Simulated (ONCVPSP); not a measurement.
**Osmium: generating and testing an ONCV potential**

Do these settings give a usable potential? It is generated, then checked for transferability, scattering, ghosts and hardness.

The numbers are computed with ONCVPSP 4.0.1.1 (patched build) (PBE, scalar-relativistic, spin-unpolarised reference atom).

### Step 1. Settings

The settings as typed:

| Property | Result |
| --- | --- |
| element | osmium (Os, Z = 76) |
| type | optimised norm-conserving Vanderbilt (ONCV) |
| frozen core | [Kr] 4d10 4f14 |
| valence charge | 16 |
| reference configuration | 5s2 5p6 5d6 6s2 |
| partial waves | 5s+6s: rc 1.90 bohr, ncon 4, nbas 7, qcut 8.4 1/bohr, 3 projectors, debl 1.2 Ha; 5p: rc 1.25 bohr, ncon 5, nbas 8, qcut 7 1/bohr, 2 projectors, debl 1 Ha; 5d: rc 1.65 bohr, ncon 5, nbas 9, qcut 5.3 1/bohr, 2 projectors, debl 2.4 Ha |
| local potential | polynomial inside 0.85 bohr (lpopt 3, dvloc0 -1 Ha) |
| core correction | polynomial model core, fcfact 0.25 |

The outer shells as boxes (Hund's rule for the drawing; the calculation is spin-unpolarised):

```
[Kr] core
4d [↑↓][↑↓][↑↓][↑↓][↑↓]
4f [↑↓][↑↓][↑↓][↑↓][↑↓][↑↓][↑↓]
5s [↑↓]
5p [↑↓][↑↓][↑↓]
5d [↑↓][↑ ][↑ ][↑ ][↑ ]
6s [↑↓]
```

An earlier all-electron run gives the scale for the radii.

All-electron outer shells of the reference configuration (PBE, scalar-relativistic, ld1.x):

| shell | level (eV) | outermost node (bohr) | outermost maximum (bohr) |
| --- | --- | --- | --- |
| 5s | -91.55 | 0.51 | 0.91 |
| 4f | -51.98 | – | 0.40 |
| 5p | -50.84 | 0.55 | 1.03 |
| 5d | -6.25 | 0.60 | 1.36 |
| 6s | -6.15 | 1.20 | 2.48 |
| 6p | -1.27 | 1.44 | 3.56 |

### Step 2. Generation

Contents of Os.dat:

```
# ATOM AND REFERENCE CONFIGURATION
# atsym  z   nc   nv     iexc    psfile
  Os 76.00   10    4        4      upf
#
#   n    l    f
    1    0    2.00
    2    0    2.00
    2    1    6.00
    3    0    2.00
    3    1    6.00
    3    2   10.00
    4    0    2.00
    4    1    6.00
    4    2   10.00
    4    3   14.00
    5    0    2.00
    5    1    6.00
    5    2    6.00
    6    0    2.00
#
# PSEUDOPOTENTIAL AND OPTIMIZATION
# lmax
    2
#
#   l,   rc,      ep,       ncon, nbas, qcut
    0    1.90    0.00    4    7    8.40
    1    1.25    0.00    5    8    7.00
    2    1.65    0.00    5    9    5.30
#
# LOCAL POTENTIAL
# lloc, lpopt,  rc(5),   dvloc0
    4    3    0.85   -1.00
#
# VANDERBILT-KLEINMAN-BYLANDER PROJECTORs
# l, nproj, debl
    0    3    1.20
    1    2    1.00
    2    2    2.40
#
# MODEL CORE CHARGE
# icmod, fcfact, rcfact
    1    0.25    0.00
#
# LOG DERIVATIVE ANALYSIS
# epsh1, epsh2, depsh
   -5.00    5.00    0.04
#
# OUTPUT GRID
# rlmax, drl
    6.00    0.01
#
# TEST CONFIGURATIONS
# ncnf
    4
# nvcnf
#   n    l    f
    4
    5    0    2.00
    5    1    6.00
    5    2    6.00
    6    0    1.00
#
    4
    5    0    2.00
    5    1    6.00
    5    2    6.00
    6    0    0.00
#
    4
    5    0    2.00
    5    1    6.00
    5    2    5.00
    6    0    0.00
#
    5
    5    0    2.00
    5    1    6.00
    5    2    5.00
    6    0    2.00
    6    1    1.00
#
```

Command:

```sh
$ oncvpsp.x < Os.dat > Os.out
```

Output in Os.out (without the consistency checks and plot data):

```text
ONCVPSP  (Optimized Norm-Conservinng Vanderbilt PSeudopotential)
scalar-relativistic version 4.0.1.1, modified

#   n    l    f        energy (Ha)
    1    0    2.00    -2.7150734E+03
    2    0    2.00    -4.7284937E+02
    2    1    6.00    -4.1167993E+02
    3    0    2.00    -1.1003926E+02
    3    1    6.00    -9.2081844E+01
    3    2   10.00    -7.2038625E+01
    4    0    2.00    -2.3222497E+01
    4    1    6.00    -1.7333919E+01
    4    2   10.00    -1.0027450E+01
    4    3   14.00    -1.9101812E+00
    5    0    2.00    -3.3644808E+00
    5    1    6.00    -1.8683286E+00
    5    2    6.00    -2.2987448E-01
    6    0    2.00    -2.2589415E-01

Reference configufation results
  iterations    27
  all-electron total energy (Ha)   -1.72538533D+04

Begin loop to  construct optimized pseudo wave functions
and semi-local pseudopoentials for all angular momenta

   Wellstate for l =  0  n =  7
     eigenvalue =   0.9741
     asymptotic potential =   1.4741
     half-point radius =  3.8993

Calculating optimized projector #   1

 for l=   0

    Fraction of norm inside rc  0.986676
    Optimizing pswf for qcut=   8.39 a_B^-1,  ecut=  35.22 Ha
    Residual kinetic energy error=  3.45D-08 Ha

    Energy error per electron        Cutoff
         Ha          eV             Ha
         0.01000     0.27211       14.88
         0.00100     0.02721       20.37
         0.00010     0.00272       24.64
         0.00001     0.00027       28.33

Calculating optimized projector #   2

 for l=   0

    Fraction of norm inside rc  0.130155
    Optimizing pswf for qcut=   8.39 a_B^-1,  ecut=  35.22 Ha
    Residual kinetic energy error=  3.38D-08 Ha

    Energy error per electron        Cutoff
         Ha          eV             Ha
         0.01000     0.27211       12.21
         0.00100     0.02721       19.27
         0.00010     0.00272       24.35
         0.00001     0.00027       28.32

Calculating optimized projector #   3

 for l=   0

    Fraction of norm inside rc  0.153318
    Optimizing pswf for qcut=   8.39 a_B^-1,  ecut=  35.22 Ha
    Residual kinetic energy error=  1.05D-07 Ha

    Energy error per electron        Cutoff
         Ha          eV             Ha
         0.01000     0.27211       14.76
         0.00100     0.02721       21.28
         0.00010     0.00272       25.91
         0.00001     0.00027       29.72

WARNING wellstate: negative energy specified for n= 6 l=  1
WARNING scattering state with energy  0.25000000
WARNING will be used for the first projector

   Wellstate for l =  1  n =  6
     eigenvalue =   0.2500
     asymptotic potential =   0.7500
     half-point radius =  3.5876

Calculating optimized projector #   1

 for l=   1

    Fraction of norm inside rc  0.623794
    Optimizing pswf for qcut=   7.00 a_B^-1,  ecut=  24.49 Ha
    Residual kinetic energy error=  1.44D-02 Ha

    Energy error per electron        Cutoff
         Ha          eV             Ha
         0.01000     0.27211       26.87
         0.00100     0.02721       99.52
         0.00010     0.00272      122.44
         0.00001     0.00027      136.86

Calculating optimized projector #   2

 for l=   1

    Fraction of norm inside rc  0.066057
    Optimizing pswf for qcut=   7.00 a_B^-1,  ecut=  24.49 Ha
    Residual kinetic energy error=  3.15D-03 Ha

    Energy error per electron        Cutoff
         Ha          eV             Ha
         0.01000     0.27211       18.51
         0.00100     0.02721       30.99
         0.00010     0.00272       95.78
         0.00001     0.00027      162.39

   Wellstate for l =  2  n =  7
     eigenvalue =   2.1701
     asymptotic potential =   2.6701
     half-point radius =  3.8273

Calculating optimized projector #   1

 for l=   2

    Fraction of norm inside rc  0.501312
    Optimizing pswf for qcut=   5.31 a_B^-1,  ecut=  14.09 Ha
    Residual kinetic energy error=  3.56D-03 Ha

    Energy error per electron        Cutoff
         Ha          eV             Ha
         0.01000     0.27211       12.37
         0.00100     0.02721       17.05
         0.00010     0.00272       54.19
         0.00001     0.00027       97.54

Calculating optimized projector #   2

 for l=   2

    Fraction of norm inside rc  0.089347
    Optimizing pswf for qcut=   5.31 a_B^-1,  ecut=  14.09 Ha
    Residual kinetic energy error=  5.36D-03 Ha

    Energy error per electron        Cutoff
         Ha          eV             Ha
         0.01000     0.27211       12.98
         0.00100     0.02721       16.77
         0.00010     0.00272       29.92
         0.00001     0.00027       57.47

Construct Vanderbilt / Kleinmman-Bylander projectors

B matrix Hermiticity error, ll=   0
   1   2    4.7675E-04
   1   3   -7.0851E-04
   2   3    7.3981E-05

  Orthonormal projector coefficients  2.3185E+01  4.7161E+00  4.7068E-01

B matrix Hermiticity error, ll=   1
   1   2    3.3549E-04

  Orthonormal projector coefficients  2.0334E+01  6.4264E+00

B matrix Hermiticity error, ll=   2
   1   2   -2.5823E-04

  Orthonormal projector coefficients  1.0529E+01  1.3274E+00

Model core correction analysis
  based on d2Exc/dn_idn_j

d2excae - all-electron derivatives

   -2.942068D-02   -2.546246D-02   -1.161272D-02   -1.328549D-03
   -2.550081D-02   -2.515746D-02   -1.431730D-02   -1.246315D-03
   -1.188371D-02   -1.480460D-02   -1.232260D-02   -1.424720D-03
   -1.638381D-03   -1.942106D-03   -2.405171D-03   -7.410603D-04

d2excps - pseudofunction derivatives with no core correction

   -5.362079D-02   -3.330298D-02   -1.360219D-02   -3.504949D-03
   -3.334409D-02   -3.184437D-02   -1.651625D-02   -1.798953D-03
   -1.388485D-02   -1.702446D-02   -1.315111D-02   -1.583849D-03
   -3.829842D-03   -2.524497D-03   -2.606387D-03   -9.429554D-04

rms 2nd derivative error    6.991304E-03

Polynomial model core charge

d2excps - pseudofunction derivatives with core correction

   -2.623282D-02   -2.303556D-02   -1.095665D-02   -1.311187D-03
   -2.307373D-02   -2.547319D-02   -1.466569D-02   -1.123178D-03
   -1.122750D-02   -1.515290D-02   -1.247742D-02   -1.416992D-03
   -1.620916D-03   -1.818857D-03   -2.397472D-03   -7.398014D-04

rms 2nd derivative error    1.204199E-03

Pseudoatom total energy  -92.152863

Diagnostic tests using Vanderbilt-Kleinman-Bylander pseudopotentials
  1 or more projectors used as specified by nproj input data

   l    rcore       rmatch      e in        delta e   norm test  slope test

   0   1.9015681   1.9593038  -3.3644808   0.0000021   1.0002665   1.0002413
   0   1.9015681   1.9593038  -0.2258941   0.0000009   1.0000318   1.0000302
   0   1.9015681   1.9593038   0.9741058   0.0000048   1.0002247   1.0002247

   1   1.2509883   1.2889710  -1.8683286  -0.0000278   1.0001843   1.0002221
   1   1.2509883   1.2889710   0.2500000   0.0000006   1.0004941   1.0004941

   2   1.6571367   1.7074509  -0.2298745   0.0000018   1.0000791   1.0000930
   2   1.6571367   1.7074509   2.1701255   0.0000187   1.0003982   1.0003982

 Testing for bound ghosts
   n   l    E NL Schr. Eq   E Basis Diag.   E Cutoff

   1   0       -3.364479       -3.364452     73.51
   2   0       -0.225893       -0.207534     73.51

   2   1       -1.868356       -1.867888    193.16

   3   2       -0.229873       -0.224078    161.20

 Testing for highly-localized positive-energy ghosts
       l    <radius>/rc     E Basis Diag.   E Cutoff

       0        0.170695        3.170516     73.51  WARNING - GHOST(+)

       1        0.898183       10.984860    193.16  WARNING - GHOST(+)

Test configuration 0

   n   l     f        eae           eps        diff
   1   0  2.0000-2715.07338289
   2   0  2.0000 -472.84936549
   2   1  6.0000 -411.67992553
   3   0  2.0000 -110.03926245
   3   1  6.0000  -92.08184394
   3   2 10.0000  -72.03862519
   4   0  2.0000  -23.22249729
   4   1  6.0000  -17.33391857
   4   2 10.0000  -10.02745036
   4   3 14.0000   -1.91018119
   5   0  2.0000   -3.36448080   -3.36447870    2.10D-06
   5   1  6.0000   -1.86832863   -1.86835645   -2.78D-05
   5   2  6.0000   -0.22987448   -0.22987268    1.80D-06
   6   0  2.0000   -0.22589415   -0.22589327    8.80D-07

    Total energies and differences
      AE_ref= -1.72538533D+04  AE_tst= -1.72538533D+04  dif=  0.00D+00
      PS_ref= -9.21528628D+01  PS_tst= -9.21528628D+01  dif=  2.84D-14
      PSP excitation error= -2.84D-14

Test configuration 1

   n   l     f        eae           eps        diff
   1   0  2.0000-2715.37036965
   2   0  2.0000 -473.14411200
   2   1  6.0000 -411.97472877
   3   0  2.0000 -110.33436812
   3   1  6.0000  -92.37695357
   3   2 10.0000  -72.33356469
   4   0  2.0000  -23.51781572
   4   1  6.0000  -17.62919982
   4   2 10.0000  -10.32261326
   4   3 14.0000   -2.20533468
   5   0  2.0000   -3.66027807   -3.66173026   -1.45D-03
   5   1  6.0000   -2.16520566   -2.16546855   -2.63D-04
   5   2  6.0000   -0.51959560   -0.51951034    8.53D-05
   6   0  1.0000   -0.48294298   -0.48309784   -1.55D-04

    Total energies and differences
      AE_ref= -1.72538533D+04  AE_tst= -1.72535014D+04  dif=  3.52D-01
      PS_ref= -9.21528628D+01  PS_tst= -9.18007109D+01  dif=  3.52D-01
      PSP excitation error= -1.94D-04

Test configuration 2

   n   l     f        eae           eps        diff
   1   0  2.0000-2715.70820885
   2   0  2.0000 -473.47894437
   2   1  6.0000 -412.30964734
   3   0  2.0000 -110.66934890
   3   1  6.0000  -92.71194032
   3   2 10.0000  -72.66837248
   4   0  2.0000  -23.85293710
   4   1  6.0000  -17.96426499
   4   2 10.0000  -10.65750964
   4   3 14.0000   -2.54008427
   5   0  2.0000   -3.99490762   -3.99869781   -3.79D-03
   5   1  6.0000   -2.50006319   -2.50084964   -7.86D-04
   5   2  6.0000   -0.84242710   -0.84233352    9.36D-05

    Total energies and differences
      AE_ref= -1.72538533D+04  AE_tst= -1.72528797D+04  dif=  9.74D-01
      PS_ref= -9.21528628D+01  PS_tst= -9.11785860D+01  dif=  9.74D-01
      PSP excitation error= -7.10D-04

Test configuration 3

   n   l     f        eae           eps        diff
   1   0  2.0000-2716.21560750
   2   0  2.0000 -473.98818263
   2   1  6.0000 -412.81890238
   3   0  2.0000 -111.17600786
   3   1  6.0000  -93.21860051
   3   2 10.0000  -73.17551167
   4   0  2.0000  -24.35850478
   4   1  6.0000  -18.46982775
   4   2 10.0000  -11.16310435
   4   3 14.0000   -3.04472012
   5   0  2.0000   -4.49186805   -4.49695514   -5.09D-03
   5   1  6.0000   -2.98701657   -2.98871662   -1.70D-03
   5   2  5.0000   -1.28566109   -1.28601701   -3.56D-04

    Total energies and differences
      AE_ref= -1.72538533D+04  AE_tst= -1.72518196D+04  dif=  2.03D+00
      PS_ref= -9.21528628D+01  PS_tst= -9.01182057D+01  dif=  2.03D+00
      PSP excitation error= -9.86D-04

Test configuration 4

   n   l     f        eae           eps        diff
   1   0  2.0000-2715.23995316
   2   0  2.0000 -473.01958626
   2   1  6.0000 -411.85001310
   3   0  2.0000 -110.20822124
   3   1  6.0000  -92.25078975
   3   2 10.0000  -72.20797223
   4   0  2.0000  -23.39095486
   4   1  6.0000  -17.50242451
   4   2 10.0000  -10.19611767
   4   3 14.0000   -2.07845192
   5   0  2.0000   -3.52864118   -3.52827936    3.62D-04
   5   1  6.0000   -2.02542109   -2.02580579   -3.85D-04
   5   2  5.0000   -0.35460265   -0.35490391   -3.01D-04
   6   0  2.0000   -0.29762269   -0.29752479    9.79D-05
   6   1  1.0000   -0.08841635   -0.08841196    4.39D-06

    Total energies and differences
      AE_ref= -1.72538533D+04  AE_tst= -1.72536290D+04  dif=  2.24D-01
      PS_ref= -9.21528628D+01  PS_tst= -9.19284595D+01  dif=  2.24D-01
      PSP excitation error= -5.00D-05
```

Wall time 7.4 s (1 thread of Neoverse-N1, shared host).

The projector energies used in the p channel were -1.868, 0.250 Ha; the program set a typed value aside.

Partial waves on a coarse radial grid (AE all-electron, PS pseudo):

```
r (bohr)    5d AE   5d PS
   0.095   0.2356  0.0013
   0.190   0.0519  0.0107
   0.285  -0.2697  0.0357
   0.380  -0.3682  0.0814
   0.475  -0.2670  0.1486
   0.570  -0.0712  0.2337
   0.665   0.1435  0.3316
   0.760   0.3385  0.4365
   0.855   0.4983  0.5414
   0.950   0.6198  0.6368
   1.045   0.7058  0.7134
   1.140   0.7614  0.7659
   1.235   0.7925  0.7950
   1.330   0.8042  0.8053
   1.425   0.8015  0.8017
   1.520   0.7880  0.7880
   1.615   0.7669  0.7669
   1.710   0.7407  0.7406
   1.805   0.7110  0.7110
   1.900   0.6794  0.6793
   1.995   0.6468  0.6467
   2.090   0.6139  0.6138
   2.185   0.5813  0.5813
   2.280   0.5494  0.5494
   2.375   0.5185  0.5184
   2.470   0.4886  0.4886
```

Densities times 4π (e/bohr³); a dash where the program caps the true core:

```
r (bohr)  pseudo valence  true core  model core
   0.095           4.521          –        75.2
   0.285           5.883          –       71.37
   0.475           8.713          –       56.64
   0.665           11.75      73.26       33.76
   0.855           13.42         16       13.77
   1.045           11.14      3.901       3.898
   1.235           7.301      1.086       1.086
   1.425           4.353     0.3331      0.3331
   1.615           2.579     0.1091      0.1091
   1.805           1.583    0.03737     0.03737
   1.995            1.02    0.01327     0.01327
   2.185          0.6867   0.004848    0.004848
   2.375          0.4783   0.001813    0.001813
```

### Step 3. The configuration tests of the same run

The tests as a table, with energies relative to 5s2 5p6 5d6 6s2.

```tsv
valence configuration	charge	ΔE all-electron (eV)	error AE − PS (meV)
5s2 5p6 5d6 6s1	+1	9.577	-5.3
5s2 5p6 5d6 6s0	+2	26.492	-19
5s2 5p6 5d5 6s0	+3	55.339	-27
5s2 5p6 5d5 6s2 6p1	0	6.105	-1.4
```

### Step 4. Scattering by logarithmic derivatives

Taken from the files of the generation run. The phase is arctan(r·R′/R) of the radial function R, unwrapped, with energies in Ha. A pole is an energy at which the radial function vanishes at the test radius. The pseudo phase is shifted by a multiple of π to meet the all-electron one at the reference energy. Levels narrower than the energy grid can be missing from the poles. The last column is the largest difference on the grid between −0.5 and +0.5 Ha.

| channel | radius (bohr) | reference (Ha) | poles AE | poles PS | window around the reference with phases within 0.05 rad (Ha) | largest difference near zero (rad) |
| --- | --- | --- | --- | --- | --- | --- |
| s | 1.92 | -0.23 | -3.24, 3.77 | -3.24, 3.16, 3.77 | below 3.2 | 0.000 |
| p | 1.27 | -1.87 | 1.63 | 1.62 | the whole range | 0.000 |
| d | 1.68 | -0.23 | 1.50 | 1.50 | the whole range | 0.000 |

Phases (rad) along the scan:

```
E (Ha)    s AE    s PS    d AE    d PS
 -4.96   1.316   1.316   1.316   1.315
 -4.48   1.274   1.274   1.295   1.295
 -4.00   1.173   1.173   1.269   1.269
 -3.52  -0.401  -0.401   1.235   1.235
 -3.04  -1.686  -1.686   1.189   1.188
 -2.56  -1.800  -1.800   1.120   1.119
 -2.08  -1.876  -1.876   1.007   1.006
 -1.60  -1.965  -1.965   0.792   0.792
 -1.12  -2.100  -2.100   0.309   0.309
 -0.64  -2.355  -2.355  -0.525  -0.525
 -0.16  -2.915  -2.915  -1.077  -1.077
  0.32  -3.720  -3.720  -1.323  -1.323
  0.80  -4.184  -4.184  -1.454  -1.454
  1.28  -4.396  -4.396  -1.540  -1.540
  1.76  -4.511  -4.511  -1.605  -1.605
  2.24  -4.583  -4.583  -1.663  -1.663
  2.72  -4.634  -4.634  -1.722  -1.722
  3.20  -4.673  -7.813  -1.793  -1.793
  3.68  -4.707  -7.848  -1.889  -1.890
  4.16  -4.737  -7.879  -2.046  -2.049
  4.64  -4.767  -7.909  -2.365  -2.377
```

### Step 5. Plane-wave cutoff and ghosts

From the same output: the cutoffs (Ha) at which the residual kinetic energy of the hardest occupied pseudo-wave falls to 1 and 0.1 mHa per electron are 100 Ha and 122 Ha.

The program's own ghost test: no bound ghost flagged; GHOST(+) flagged for s at 86.3 eV, p at 298.9 eV.

Cutoff (Ha) at which the first wave of each channel reaches a given error (Ha per electron):

```
  error     s      p     d
1.0e-02  14.9   26.9  12.4
3.2e-03  17.9   56.5  14.3
1.0e-03  20.4   99.5  17.0
3.2e-04  22.6  112.9  28.9
1.0e-04  24.6  122.4  54.2
3.2e-05  26.5  130.2  87.5
1.0e-05  28.3  136.9  97.5
```

### Step 6. Results

```
                                                quantity                         value
  cutoffs for 1 and 0.1 mHa per electron, occupied waves             100 Ha and 122 Ha
                                            bound ghosts                    none found
                                          GHOST(+) flags       s at 86 eV, p at 299 eV
                            largest test error (AE − PS)  -27 meV, for 5s2 5p6 5d5 6s0
largest phase difference near zero energy, channels read                     0.000 rad
 rms error of d²Exc/dn², without and with the model core             6.99 and 1.20 mHa
                 projector energies reset by the program           p: -1.868, 0.250 Ha
```

**Reading.** By total energies transferability is fair: the largest error is 27 meV on 55.3 eV, for 5s2 5p6 5d5 6s0. That test lies far up in energy; among those under 40 eV, nearer to bonding, the largest error is 19 meV. The potential is very hard: the looser tolerance needs 100 Ha. At the looser tolerance the 5p wave is the slowest; 5s needs 20 Ha. The program's ghost test flags no bound state. Near zero energy the phases of the channels with partial waves agree within 0.001 rad. The program also flags highly localised states, GHOST(+) (s, p). These are tests on the free atom; a crystal test is still owed.
